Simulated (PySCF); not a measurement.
# BSiH4O2F (SMILES O[SiH2]B(O)F): levels of theory compared

Wanted: a comparison of 5 runs (HF/STO-3G, HF/3-21G, HF/def2-SVP, PBE0/def2-SVP, PBE/6-311+G**) of BSiH4O2F. Input form: a Python script.

The calculation is run with PySCF 2.14.0.

**1. The system as given**

The species is BSiH4O2F (9 atoms), meant as a singlet with charge 0. As SMILES, `O[SiH2]B(O)F`. The coordinates come from a PBE0-D4/def2-TZVP relaxation. This is one conformer, not always the lowest.

Bond lengths: O1–Si2 1.653 Å, Si2–B3 2.035 Å, B3–O4 1.347 Å, B3–F5 1.342 Å, O1–H6 0.958 Å, Si2–H7 1.484 Å, Si2–H8 1.493 Å, O4–H9 0.965 Å. Some angles: O1–Si2–B3 110.9°, Si2–B3–O4 121.6°, Si2–B3–F5 119.7°, O4–B3–F5 118.7°, O1–Si2–H7 106.4°, O1–Si2–H8 111.4°, B3–Si2–H7 111.6°, B3–Si2–H8 108.7°, Si2–O1–H6 117.1°, B3–O4–H9 113.7°.

**2. Energy and gradient at HF/STO-3G (run 1)**

File calc.py:

```python
import pyscf.grad
from pyscf import gto

mol = gto.M(
    atom='''
O      2.177909     1.228511     3.218204
Si     1.582835    -0.831102     0.945241
B     -1.325643     0.366607    -1.267817
O     -1.829255    -0.721119    -3.513001
F     -2.812857     2.261813    -0.473187
H      0.757780     2.075108     3.955008
H      3.955764    -1.095663    -0.525533
H      0.932202    -3.366736     1.996118
H     -3.271683    -0.004913    -4.367346
''',
    verbose=4,
    basis='sto-3g',
    unit='bohr',
    max_memory=1860,
    spin=0,
)

mf = mol.RHF()
mf.conv_tol = 1e-10
mf.kernel()
if not mf.converged:
    mf = mf.newton().run(mf.mo_coeff, mf.mo_occ)

etot = mf.e_tot
print('Final energy', etot)
grad = mf.Gradients().kernel()
dip = mf.dip_moment()
pop, q = mf.mulliken_pop()
```

Command:

```console
$ OMP_NUM_THREADS=1 python calc.py
```

Log:

```text
PySCF version 2.14.0

[... 63 lines left out ...]
converged SCF energy = -558.136220016519
Final energy -558.1362200165192
[... 11 lines left out ...]
Dipole moment(X, Y, Z, Debye): -2.21016,  0.29514, -1.00959
[... 43 lines left out ...]
charge of    8H =      0.21279
```

Run time: 1.9 s. Hardware: 1 thread of Intel Xeon at 2.70GHz, shared host; peak memory 0.12 GiB.

**3. Energy and forces at HF/3-21G (run 2)**

File run.py:

```python
from pyscf import gto

mol = gto.Mole()
mol.atom = '''
O      1.152500     0.650100     1.703000
Si     0.837600    -0.439800     0.500200
B     -0.701500     0.194000    -0.670900
O     -0.968000    -0.381600    -1.859000
F     -1.488500     1.196900    -0.250400
H      0.401000     1.098100     2.092900
H      2.093300    -0.579800    -0.278100
H      0.493300    -1.781600     1.056300
H     -1.731300    -0.002600    -2.311100
'''
mol.verbose = 4
mol.basis = '3-21g'
mol.charge = 0
mol.max_memory = 1860
mol.build()

hf = mol.RHF()
hf.conv_tol = 1e-10
hf.kernel()
if not hf.converged:
    hf = hf.newton().run(hf.mo_coeff, hf.mo_occ)

e_final = hf.e_tot
print(f'total energy: {e_final:.8f} hartree')
grad = hf.nuc_grad_method().kernel()
hf.analyze()
```

Command:

```console
$ OMP_NUM_THREADS=1 python run.py
```

Log:

```text
PySCF version 2.14.0

[... 79 lines left out ...]
One-electron Energy =                -1208.044857619134291
[... 13 lines left out ...]
MO #9   energy= -4.21858372691517  occ= 2
[... 11 lines left out ...]
MO #21  energy= -0.533564287933212 occ= 2
[... 11 lines left out ...]
MO #33  energy= 0.444714976910759  occ= 0
[... 11 lines left out ...]
MO #45  energy= 1.37061957685765   occ= 0
[... 11 lines left out ...]
MO #57  energy= 4.03730857782735   occ= 0
[... 69 lines left out ...]
Dipole moment(X, Y, Z, Debye): -2.85463,  0.37373, -1.19995
```

It took 4.2 s on 1 thread of Intel Xeon at 2.70GHz, shared host; peak memory 0.13 GiB.

Run 3 isn't shown in full; the table further down has it.

**4. Energy and gradient at PBE0/def2-SVP (run 4)**

File run.py:

```python
# O[SiH2]B(O)F
import pyscf.grad
from pyscf import gto, dft

molecule = gto.Mole()
molecule.atom = '''
O      2.177909     1.228511     3.218204
Si     1.582835    -0.831102     0.945241
B     -1.325643     0.366607    -1.267817
O     -1.829255    -0.721119    -3.513001
F     -2.812857     2.261813    -0.473187
H      0.757780     2.075108     3.955008
H      3.955764    -1.095663    -0.525533
H      0.932202    -3.366736     1.996118
H     -3.271683    -0.004913    -4.367346
'''
molecule.unit = 'bohr'
molecule.max_memory = 1860
molecule.basis = 'def2-svp'
molecule.spin = 0
molecule.verbose = 4
molecule.build()

ks = dft.RKS(molecule, xc='pbe0')
ks.grids.level = 5
ks.conv_tol = 1e-10
ks.kernel()
if not ks.converged:
    ks = ks.newton().run(ks.mo_coeff, ks.mo_occ)

etot = ks.e_tot
print('E = %.10f Eh' % etot)
grad = ks.Gradients().kernel()
ks.analyze()
```

Command:

```console
$ OMP_NUM_THREADS=1 python run.py
```

Log:

```text
PySCF version 2.14.0

[... 104 lines left out ...]
MO #4   energy= -19.2038445661917  occ= 2
[... 17 lines left out ...]
MO #22  energy= -0.377375271844912 occ= 2
[... 17 lines left out ...]
MO #40  energy= 0.470997178248113  occ= 0
[... 17 lines left out ...]
MO #58  energy= 1.17563256301742   occ= 0
[... 17 lines left out ...]
MO #76  energy= 2.07768898738791   occ= 0
[... 17 lines left out ...]
MO #94  energy= 3.80271523551238   occ= 0
[... 106 lines left out ...]
Dipole moment(X, Y, Z, Debye): -2.32360,  0.51396, -0.97810
```

Run time: 45 s. Hardware: 1 thread of Intel Xeon at 2.70GHz, shared host; peak memory 0.93 GiB.

**5. Energy and forces at PBE/6-311+G(d,p) (run 5)**

File mol.xyz:

```xyz
9

O      1.152500     0.650100     1.703000
Si     0.837600    -0.439800     0.500200
B     -0.701500     0.194000    -0.670900
O     -0.968000    -0.381600    -1.859000
F     -1.488500     1.196900    -0.250400
H      0.401000     1.098100     2.092900
H      2.093300    -0.579800    -0.278100
H      0.493300    -1.781600     1.056300
H     -1.731300    -0.002600    -2.311100
```

File input.py:

```python
# O[SiH2]B(O)F
from pyscf import gto, dft

system = gto.M(
    atom='mol.xyz',
    charge=0,
    max_memory=1860,
    verbose=4,
    basis='6-311+g**',
    spin=0,
)

mf = dft.RKS(system, xc='pbe')
mf.grids.level = 5
mf.conv_tol = 1e-10
mf.kernel()
if not mf.converged:
    mf = mf.newton().run(mf.mo_coeff, mf.mo_occ)

energy = mf.e_tot
print('E = %.10f Eh' % energy)
grad = mf.nuc_grad_method().kernel()
mf.analyze()
```

Command:

```console
$ OMP_NUM_THREADS=1 python input.py
```

Log:

```text
PySCF version 2.14.0

[... 118 lines left out ...]
MO #12  energy= -0.923918854428707 occ= 2
[... 25 lines left out ...]
MO #38  energy= 0.131251348495586  occ= 0
[... 25 lines left out ...]
MO #64  energy= 0.561845650855713  occ= 0
[... 25 lines left out ...]
MO #90  energy= 1.38168953661347   occ= 0
[... 25 lines left out ...]
MO #116 energy= 3.219305326829     occ= 0
[... 25 lines left out ...]
MO #142 energy= 140.500180802028   occ= 0
[... 154 lines left out ...]
Dipole moment(X, Y, Z, Debye): -2.23173,  0.33205, -0.95936
```

Wall time 67 s (1 thread of Intel Xeon at 2.70GHz, shared host); peak memory 1.6 GiB.

**6. The series**

```
run          level  integration grid  energy (Eh)  dipole moment (D)  HOMO energy (eV)  LUMO energy (eV)  wall time
  1      HF/STO-3G                 –  -558.136220               2.45             -8.26              8.50      1.9 s
  2       HF/3-21G                 –  -562.208558               3.12            -11.33              3.55      4.2 s
  3    HF/def2-SVP                 –  -564.950040               2.61            -11.55              3.28      7.2 s
  4  PBE0/def2-SVP                 5  -566.461805               2.57             -7.99             -0.28       45 s
  5  PBE/6-311+G**                 5  -566.828127               2.45             -6.87             -1.59       67 s
```

**7. Outcome**

```
                       quantity          value
            run 5: total energy  -566.82813 Eh
           run 5: dipole moment         2.45 D
             run 5: HOMO energy       -6.87 eV
             run 5: LUMO energy       -1.59 eV
           run 5: HOMO–LUMO gap        5.28 eV
run 5: largest force on an atom     0.858 eV/Å
```

In words: The dipole moment (its size) runs from 2.45 D (HF/STO-3G) to 3.12 D (HF/3-21G). The HOMO–LUMO gap runs from 5.28 eV (PBE/6-311+G**) to 16.76 eV (HF/STO-3G). The two ends differ in method and basis. Totals of different functionals can't be ranked against each other. In run 1 the basis is minimal, so the values are rough. All runs together took 2.1 min, the longest 67 s.
